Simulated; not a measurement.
# Te2Pb: how the settings move a single-point run, part 2 of 2

Question: which choices in the input matter for Te2Pb? The cell is built on a prototype (CdCl2 type) and needn't be the phase found in nature.

Reference level DFT, PBE, plane waves, PAW. The steps go on from the part before.

## 5. Changed: preconditioner kerker

Input file input.yaml:

```yaml
crystal:
  lattice:
    - [2.1269962718, 1.2280218701, 6.2642067492]
    - [-2.1269962718, 1.2280218701, 6.2642067492]
    - [0.0, -2.4560437402, 6.2642067492]
  atoms:
    - { symbol: Pb, position: [0.0, 0.0, 0.0] }
    - { symbol: Te, position: [0.2297518145, 0.2297518145, 0.2297518145] }
    - { symbol: Te, position: [0.7702481855, 0.7702481855, 0.7702481855] }
kpoints:
  mp_grid: { grid: [6, 6, 6] }
hamiltonian:
  xc: pbe
scf:
  occupations: { method: fermi_dirac, width: 0.02 }
  n_extra_bands: 4
  mixing: { preconditioner: kerker }
output:
  forces: true
  stress: true
  eigenvalues: true
```

On the command line:

```
$ dft run input.yaml --threads 4 --pin off --max-ram 3686MiB --backend cpu --events-out ev --progress --plain --runs-dir out
```

What it wrote:

```text
Warning: RAYON_NUM_THREADS=4 ignored (pool sized by the plan → 4); use --threads N
basis.fft_grid_basis auto: the FFT boxes are laid along the combinations [[1, 0, -1], [0, 1, -1], [0, 0, 1]] of the cell's own vectors, 4.254, 4.254 and 6.728 Å long. The dense box has 30×30×45 points. Along the cell's own vectors, as sized, it would have 45×45×45, 2.25 times as many. Of the 12 symmetry operations that the crystal satisfies within crystal.symmetry.tolerance (time reversal apart; of a slab, those that keep its plane) the dense box along the cell's own vectors carries 12, and the one as laid loses 8 of those. basis.fft_grid_basis: typed keeps the cell's own vectors: state it where this run's energies or levels are differenced outside the engine with another run's, or held beside a run that keeps those vectors.
scf.n_extra_bands = 4 over 23 filled bands (N_el = 46.0): the run solves 27 bands
Engine: dft, x86_64-unknown-linux-gnu
Pseudopotentials: kind: paw
Pseudopotential: Pb, paw, valence charge 14, recommended cutoff 420 eV (normal), Pb.paw
Pseudopotential: Te, paw, valence charge 16, recommended cutoff 420 eV (normal), Te.paw
Functional definition: PBE
  parameter kappa = 0.804
  parameter beta = 0.06672455060314922
  exchange = pbe_x(kappa = kappa, mu = beta*pi^2/3)
  correlation = pbe_c(beta = beta)
Crystal: 3 atoms, lattice volume = 98.173 Å³
Basis set: ecut = 420 eV, 1911 PW (Γ), FFT grids on a1−a3, a2−a3, a3, exchange–correlation on 60×60×90 points (8 copies of the dense FFT grid, shifted against one another)
Bands: 27, of which v1, the nominal top of the filled ones, is band 23 counted from 1 (22 counted from 0)
Symmetry: 12 space group operations
Space group: R-3m (ITA 166), of the structure as read, at distance tolerance 4.6e-5 Å
k-points: 32 of 216
Non-local potential: Pb, projectors of the file, l = 0: 2, l = 1: 2, l = 2: 2, l = 3: 2
Non-local potential: Te, projectors of the file, l = 0: 2, l = 1: 2, l = 2: 2, l = 3: 2
PAW form: soft (Blöchl's): semilocal exchange-correlation on the pseudo side does not see the compensation charge
PAW one-centre angular grid: Pb, 590 points (default); XC on 64 Gauss nodes
PAW one-centre angular grid: Te, 590 points (default); XC on 64 Gauss nodes
Initial density: superposition of atomic densities (neutral atoms: chi_scale 0, normalization atom), corrected by the library's trained network
Initial wavefunctions: pseudopotential atomic-orbital guess
Functional: x = pbe(κ = 0.804, μ = 0.2195149727645171), c = pbe(β = 0.06672455060314922)
SCF iter   1: F=—  HF=-25866.325725 eV  |F-HF|=—  |Δ(HF+E_count)|=         —  Δρ=1.61e-3  dr2=2.55e-3  ethr=1.77e-3  ⟨swp⟩=7.2  Hψ=3989  notcnv=0
SCF iter   2: F=—  HF=-25866.323135 eV  |F-HF|=—  |Δ(HF+E_count)|=   2.59e-3  Δρ=9.58e-4  dr2=8.01e-4  ethr=5.55e-6  ⟨swp⟩=2.0  Hψ=1940  notcnv=0
SCF iter   3: F=—  HF=-25866.323551 eV  |F-HF|=—  |Δ(HF+E_count)|=   4.16e-4  Δρ=3.24e-4  dr2=1.24e-4  ethr=1.74e-6  ⟨swp⟩=3.0  Hψ=1647  notcnv=0
SCF iter   4: F=—  HF=-25866.323601 eV  |F-HF|=—  |Δ(HF+E_count)|=   5.04e-5  Δρ=1.24e-4  dr2=1.89e-5  ethr=2.71e-7  ⟨swp⟩=2.0  Hψ=1057  notcnv=0
SCF iter   5: F=—  HF=-25866.323597 eV  |F-HF|=—  |Δ(HF+E_count)|=   4.28e-6  Δρ=2.50e-5  dr2=1.51e-6  ethr=4.11e-8  ⟨swp⟩=2.6  Hψ=1573  notcnv=0
SCF iter   6: F=—  HF=-25866.323597 eV  |F-HF|=—  |Δ(HF+E_count)|=   5.59e-7  Δρ=1.42e-5  dr2=2.25e-7  ethr=3.29e-9  ⟨swp⟩=2.0  Hψ=1067  notcnv=0
SCF iter   7: F=-25866.323597 eV  HF=-25866.323597 eV  |F-HF|=3.72e-9  |Δ(HF+E_count)|=   1.39e-9  Δρ=2.92e-6  dr2=1.84e-8  ethr=2.17e-10  ⟨swp⟩=6.2  Hψ=3567  notcnv=0
SCF 1 converged in 7 iterations: F = -25866.323597 eV  dr2 = 1.84e-8
SCF converged after 7 iterations
Free energy (F): -25866.323597 eV
Harris-Foulkes:  -25866.323597 eV  (|F-HF|=3.72e-9)
Internal energy: -25866.317589 eV  (E = F + TS)
E sigma→0 (E₀):  -25866.320593 eV
Entropy (-TS):   -0.006008 eV (-2.003 meV/atom)
Fermi energy:    9.043770 eV
--- Per-component energies (eV) ---
  E_band       = -565.704071
  E_kinetic    = 649.479781
  E_local      = -3558.422156  (includes V_loc(G=0)·N_el)
  E_nonlocal   = -270.436018
  E_hartree    = 2024.537245
  E_xc         = -468.546177
  E_vxc        = -339.709748  (∫ρ·V_xc dr)
  E_paw        = -19730.904097  (= ΣΔE_a)
  E_vpaw       = -1095.690300  (= ΣTr[D̂ρ^β])
  E_aug_tail   = -0.000267  (compensation charges beyond the density's cutoff)
  E_ewald      = -4512.025900
  E_smearing   = -0.006008  (= −TS)
  E_closure    = 0.000000  (closes the sum)
  Σ components = -25866.323597   (vs F -25866.323597, Δ=0.00e0)
--- Forces (eV/Å), atoms counted from 1 ---
  atom   1  Pb     0.00000000     0.00000000     0.00000000
  atom   2  Te    -0.00000000     0.00000000    -0.18846859
  atom   3  Te     0.00000000    -0.00000000     0.18846859
  max |Σ_I F_I| component: 5.55e-17 eV/Å
--- Stress (GPa, compression-positive) ---
        1.550814       0.000000       0.000000
        0.000000       1.550814       0.000000
        0.000000       0.000000       1.900138
  P = ⅓ Tr σ = 1.6673 GPa (16.673 kbar)
--- Band table (eV; the first three rows and the last of 32) ---
  k-point 0: bands = ["-27.6706", "-27.6651", "-27.6586", "-27.6586", "-27.6459", "-27.6459", "-27.6061", "-27.6061", "-27.6044", "-27.6044", "-7.7097", "-7.7097", "-7.6776", "-7.6637", "-7.6637", "-3.5425", "-1.2320", "1.2279", "8.0500", "8.1220", "8.1220", "8.5143", "8.7347", "8.7347", "11.9738", "11.9738", "12.1964"]
  k-point 1: bands = ["-27.6702", "-27.6653", "-27.6590", "-27.6579", "-27.6464", "-27.6454", "-27.6065", "-27.6063", "-27.6043", "-27.6036", "-7.7219", "-7.7021", "-7.6731", "-7.6674", "-7.6618", "-3.2939", "-1.1714", "1.3642", "6.2684", "6.7138", "7.8201", "8.3940", "9.0710", "9.6764", "12.1861", "12.3021", "12.5144"]
  k-point 2: bands = ["-27.6693", "-27.6659", "-27.6596", "-27.6563", "-27.6475", "-27.6445", "-27.6071", "-27.6063", "-27.6041", "-27.6023", "-7.7503", "-7.6936", "-7.6813", "-7.6539", "-7.6511", "-2.6010", "-1.1452", "1.3589", "5.1519", "5.5443", "7.4093", "7.7802", "7.8667", "9.5368", "11.7384", "13.3385", "13.4257"]
  k-point 31: bands = ["-27.6708", "-27.6649", "-27.6583", "-27.6583", "-27.6462", "-27.6462", "-27.6061", "-27.6061", "-27.6045", "-27.6045", "-7.7095", "-7.7095", "-7.6759", "-7.6637", "-7.6637", "-2.8031", "-2.6626", "2.6795", "6.1322", "7.7927", "7.7927", "9.1245", "9.1245", "10.7686", "11.5281", "12.1768", "12.1768"]
```

It took 2.9 s on 4 threads of an x86-64 CPU, shared host; peak memory 0.45 GiB.

Same state: the changed mixing leaves the energy within 0.5 meV/atom. Cost: 7 SCF cycles against 6.

## 6. A run with other settings

Input file input.yaml:

```yaml
crystal:
  lattice:
    - [2.1269962718, 1.2280218701, 6.2642067492]
    - [-2.1269962718, 1.2280218701, 6.2642067492]
    - [0.0, -2.4560437402, 6.2642067492]
  atoms:
    - { symbol: Pb, position: [0.0, 0.0, 0.0] }
    - { symbol: Te, position: [0.2297518145, 0.2297518145, 0.2297518145] }
    - { symbol: Te, position: [0.7702481855, 0.7702481855, 0.7702481855] }
kpoints:
  mp_grid: { grid: [6, 6, 6] }
hamiltonian:
  xc: pbe
scf:
  occupations: { method: fixed }
  n_extra_bands: 4
output:
  forces: true
  stress: true
  eigenvalues: true
```

On the command line:

```
$ dft run input.yaml --threads 4 --pin off --max-ram 3686MiB --backend cpu --events-out ev --progress --plain --runs-dir out
```

What it wrote:

```text
Warning: RAYON_NUM_THREADS=4 ignored (pool sized by the plan → 4); use --threads N
basis.fft_grid_basis auto: the FFT boxes are laid along the combinations [[1, 0, -1], [0, 1, -1], [0, 0, 1]] of the cell's own vectors, 4.254, 4.254 and 6.728 Å long. The dense box has 30×30×45 points. Along the cell's own vectors, as sized, it would have 45×45×45, 2.25 times as many. Of the 12 symmetry operations that the crystal satisfies within crystal.symmetry.tolerance (time reversal apart; of a slab, those that keep its plane) the dense box along the cell's own vectors carries 12, and the one as laid loses 8 of those. basis.fft_grid_basis: typed keeps the cell's own vectors: state it where this run's energies or levels are differenced outside the engine with another run's, or held beside a run that keeps those vectors.
scf.n_extra_bands = 4 over 23 filled bands (N_el = 46.0): the run solves 27 bands
[... 9 set-up lines as earlier in the session ...]
Crystal: 3 atoms, lattice volume = 98.173 Å³
Basis set: ecut = 420 eV, 1911 PW (Γ), FFT grids on a1−a3, a2−a3, a3, exchange–correlation on 60×60×90 points (8 copies of the dense FFT grid, shifted against one another)
Bands: 27, of which v1, the nominal top of the filled ones, is band 23 counted from 1 (22 counted from 0)
[... 2 set-up lines as earlier in the session ...]
k-points: 32 of 216
[... 8 set-up lines as earlier in the session ...]
SCF iter   1: F=—  HF=-25866.184706 eV  |F-HF|=—  |Δ(HF+E_count)|=         —  Δρ=2.18e-3  dr2=1.04e-2  ethr=1.77e-3  ⟨swp⟩=5.1  Hψ=3191  notcnv=0  defer=56
preconditioner: auto → Resta (q_TF=auto, 2.404 Å⁻¹)  ε∞=3.4  [insulator: Δε(μ)=0.004 eV  Ē_g=12.314 eV  n_scr=28 (ndim 8)  ℏωp=19.1 eV  f_vac=0.010  ε∞_Penn≈3.4]
SCF iter   2: F=—  HF=-25866.179963 eV  |F-HF|=—  |Δ(HF+E_count)|=   4.74e-3  Δρ=9.85e-4  dr2=1.10e-3  ethr=2.27e-5  ⟨swp⟩=3.0  Hψ=1649  notcnv=0  defer=62
SCF iter   3: F=—  HF=-25866.180166 eV  |F-HF|=—  |Δ(HF+E_count)|=   2.04e-4  Δρ=4.09e-4  dr2=1.59e-4  ethr=2.40e-6  ⟨swp⟩=2.6  Hψ=1436  notcnv=0  defer=62
SCF iter   4: F=—  HF=-25866.180267 eV  |F-HF|=—  |Δ(HF+E_count)|=   1.01e-4  Δρ=8.60e-5  dr2=1.08e-5  ethr=3.46e-7  ⟨swp⟩=2.0  Hψ=1133  notcnv=0  defer=56
SCF iter   5: F=—  HF=-25866.180268 eV  |F-HF|=—  |Δ(HF+E_count)|=   1.04e-6  Δρ=3.31e-5  dr2=1.86e-6  ethr=2.36e-8  ⟨swp⟩=2.8  Hψ=1450  notcnv=0  defer=13
SCF iter   6: F=—  HF=-25866.180270 eV  |F-HF|=—  |Δ(HF+E_count)|=   1.82e-6  Δρ=8.25e-6  dr2=1.18e-7  ethr=4.05e-9  ⟨swp⟩=2.0  Hψ=1121  notcnv=0  defer=13
SCF iter   7: F=-25866.180270 eV  HF=-25866.180270 eV  |F-HF|=8.28e-9  |Δ(HF+E_count)|=   1.10e-7  Δρ=2.66e-6  dr2=6.73e-9  ethr=2.17e-10  ⟨swp⟩=8.0  Hψ=4305  notcnv=0
WARN: a fill by count may have filled part of one level: at k-index 0 the highest filled band, 8.745702 eV, and the lowest empty band, 8.745702 eV, stand 5.329e-15 eV apart, within the solve's uncertainty, 3.162e-4 eV. If they are one level, whatever splits it, however little, can move the result. A smearing (`scf.occupations.method` with a `width`) well over the split that the run's distortions make, where the deck can take one, can fill the level evenly. On an open shell (a free atom, a radical) an even fill, a smearing's or one that the run's symmetry operations hold, can lie tenths of an eV above a state that splits the level, and an energy difference taken against it is then off by as much. To look for that state on an open shell, re-run with `crystal.symmetry.detect: false`, without `crystal.symmetry.time_reversal: true` (on a non-collinear deck from a starting moment too), where the deck allows it, and compare the energies; that run can end on one of several states, or fail to converge. If the gap is true, a tighter SCF threshold (`scf.convergence.dr2_threshold`, or `saddle.dr2_threshold`, `phonons.dr2_threshold` by `fd` or `hamiltonian.hubbard.lr.dr2_threshold` where that key governs the SCF) lowers that uncertainty; where it stays it is the eigensolver's: a larger `scf.n_extra_bands` or, on support functions, `scf.eigensolver.kind: davidson` lowers it. See `scf.occupations.method`, Limitations, in the input reference
SCF 1 converged in 7 iterations: F = -25866.180270 eV  dr2 = 6.73e-9
SCF converged after 7 iterations
Free energy (F): -25866.180270 eV
Harris-Foulkes:  -25866.180270 eV  (|F-HF|=8.28e-9)
Internal energy: -25866.180270 eV  (E = F + TS)
E sigma→0 (E₀):  -25866.180270 eV
Fermi energy:    9.562195 eV
--- Per-component energies (eV) ---
  E_band       = -564.745459
  E_kinetic    = 649.800214
  E_local      = -3559.564570  (includes V_loc(G=0)·N_el)
  E_nonlocal   = -270.227151
  E_hartree    = 2025.651869
  E_xc         = -468.380051
  E_vxc        = -339.529706  (∫ρ·V_xc dr)
  E_paw        = -19731.434414  (= ΣΔE_a)
  E_vpaw       = -1096.527858  (= ΣTr[D̂ρ^β])
  E_aug_tail   = -0.000266  (compensation charges beyond the density's cutoff)
  E_ewald      = -4512.025900
  E_smearing   = -0.000000  (= −TS)
  E_closure    = 0.000000  (closes the sum)
  Σ components = -25866.180270   (vs F -25866.180270, Δ=0.00e0)
--- Forces (eV/Å), atoms counted from 1 ---
  atom   1  Pb    -0.00000000     0.00000000    -0.00000000
  atom   2  Te    -0.00000000    -0.00000000    -0.08880604
  atom   3  Te     0.00000000     0.00000000     0.08880604
  max |Σ_I F_I| component: 1.39e-17 eV/Å
--- Stress (GPa, compression-positive) ---
        2.476493       0.000000      -0.000000
        0.000000       2.476493      -0.000000
        0.000000       0.000000       0.831741
  P = ⅓ Tr σ = 1.9282 GPa (19.282 kbar)
--- Band table (eV; the first three rows and the last of 32) ---
  k-point 0: bands = ["-27.6025", "-27.5970", "-27.5946", "-27.5946", "-27.5821", "-27.5821", "-27.5543", "-27.5543", "-27.5524", "-27.5524", "-7.7684", "-7.7684", "-7.7395", "-7.7252", "-7.7252", "-3.5246", "-1.2033", "1.2235", "8.0681", "8.1434", "8.1434", "8.5366", "8.7457", "8.7457", "11.9633", "11.9633", "12.2096"]
  k-point 1: bands = ["-27.6022", "-27.5972", "-27.5949", "-27.5938", "-27.5825", "-27.5816", "-27.5546", "-27.5545", "-27.5524", "-27.5516", "-7.7804", "-7.7609", "-7.7349", "-7.7289", "-7.7232", "-3.2751", "-1.1424", "1.3572", "6.2820", "6.7305", "7.8393", "8.4034", "9.0961", "9.6916", "12.1869", "12.3060", "12.5077"]
  k-point 2: bands = ["-27.6014", "-27.5979", "-27.5955", "-27.5920", "-27.5834", "-27.5806", "-27.5553", "-27.5546", "-27.5524", "-27.5504", "-7.8083", "-7.7529", "-7.7425", "-7.7159", "-7.7121", "-2.5790", "-1.1144", "1.3428", "5.1624", "5.5640", "7.4266", "7.7877", "7.8884", "9.5504", "11.7331", "13.3353", "13.4388"]
  k-point 31: bands = ["-27.6027", "-27.5968", "-27.5943", "-27.5943", "-27.5824", "-27.5824", "-27.5543", "-27.5543", "-27.5524", "-27.5524", "-7.7682", "-7.7682", "-7.7379", "-7.7251", "-7.7251", "-2.7727", "-2.6546", "2.6803", "6.1597", "7.8097", "7.8097", "9.1417", "9.1417", "10.7954", "11.5218", "12.1622", "12.1622"]
```

Wall time 3.8 s (4 threads of an x86-64 CPU, shared host); peak memory 0.46 GiB.

## 7. Checking the result

The run converged and reported no error, with warnings (band overlap at count, metallic iterate, unresolved pair at count). Its log warns: «a fill by count may have filled part of one level: at k-index 0 the highest filled band, 8.745702 eV, and the lowest empty band, 8.745702 eV, stand 5.329e-15 eV apart ...»

The suspect setting: scf.occupations.method is fixed; scf.occupations.width is missing. The risk: fixed occupations where they can't hold. It still converged here, which does not make the setting sound.

To undo it: set scf.occupations.method to fermi_dirac and scf.occupations.width to 0.02.

Changing the smearing moves the energy by +46.8 meV/atom (σ→0 values), and the largest force goes from 0.19 to 0.09 eV/Å. Cost: 7 SCF cycles against 6.

## 8. Side by side

This closing draws on all 2 parts.

| run | ending | energy change | pressure (GPa) | gap (eV) | force (eV/Å) | cycles | time |
| --- | --- | --- | --- | --- | --- | --- | --- |
| reference | converged | 0 | 1.7 | 0.00 | 0.19 | 6 | 3.6 s |
| 1: occupations.method methfessel_paxton, occupations.width 0.05 | converged | +0.1 meV/atom (σ→0) | 1.7 | 0.00 | 0.19 | 7 | 3.2 s |
| 2: occupations.method gaussian, occupations.width 0.5 | converged | -9.1 meV/atom (σ→0) | 2.0 | 0.00 | 0.20 | 6 | 2.9 s |
| 3: preconditioner kerker | converged | 0.0 meV/atom | 1.7 | 0.00 | 0.19 | 7 | 2.9 s |
| 4: occupations.method fixed, width left out | converged | +46.8 meV/atom (σ→0) | 1.9 | 0.00 | 0.09 | 7 | 3.8 s |

Residual by cycle in the longest SCF loop of each run; runs are numbered as in the table. The quantity is the density residual dr2, in eV.

| cycle | reference | run 1 | run 2 | run 3 | run 4 |
| --- | --- | --- | --- | --- | --- |
| 1 | 0.00255 | 0.00277 | 0.00286 | 0.00255 | 0.0104 |
| 2 | 8.6e-4 | 0.00107 | 3.8e-4 | 8.0e-4 | 0.0011 |
| 3 | 8.9e-5 | 9.9e-5 | 8.3e-5 | 1.2e-4 | 1.6e-4 |
| 4 | 1.6e-5 | 2.6e-5 | 6.0e-6 | 1.9e-5 | 1.1e-5 |
| 5 | 1.2e-6 | 3.0e-6 | 4.8e-7 | 1.5e-6 | 1.9e-6 |
| 6 | 2.6e-8 | 1.2e-7 | 1.2e-8 | 2.2e-7 | 1.2e-7 |
| 7 | - | 1.2e-8 | - | 1.8e-8 | 6.7e-9 |

What this shows: Run 4 forced a fixed filling on bands that overlap, as the log warns, so it is not on the ground state. Semilocal functionals close small gaps, so the missing gap need not be the real solid's.
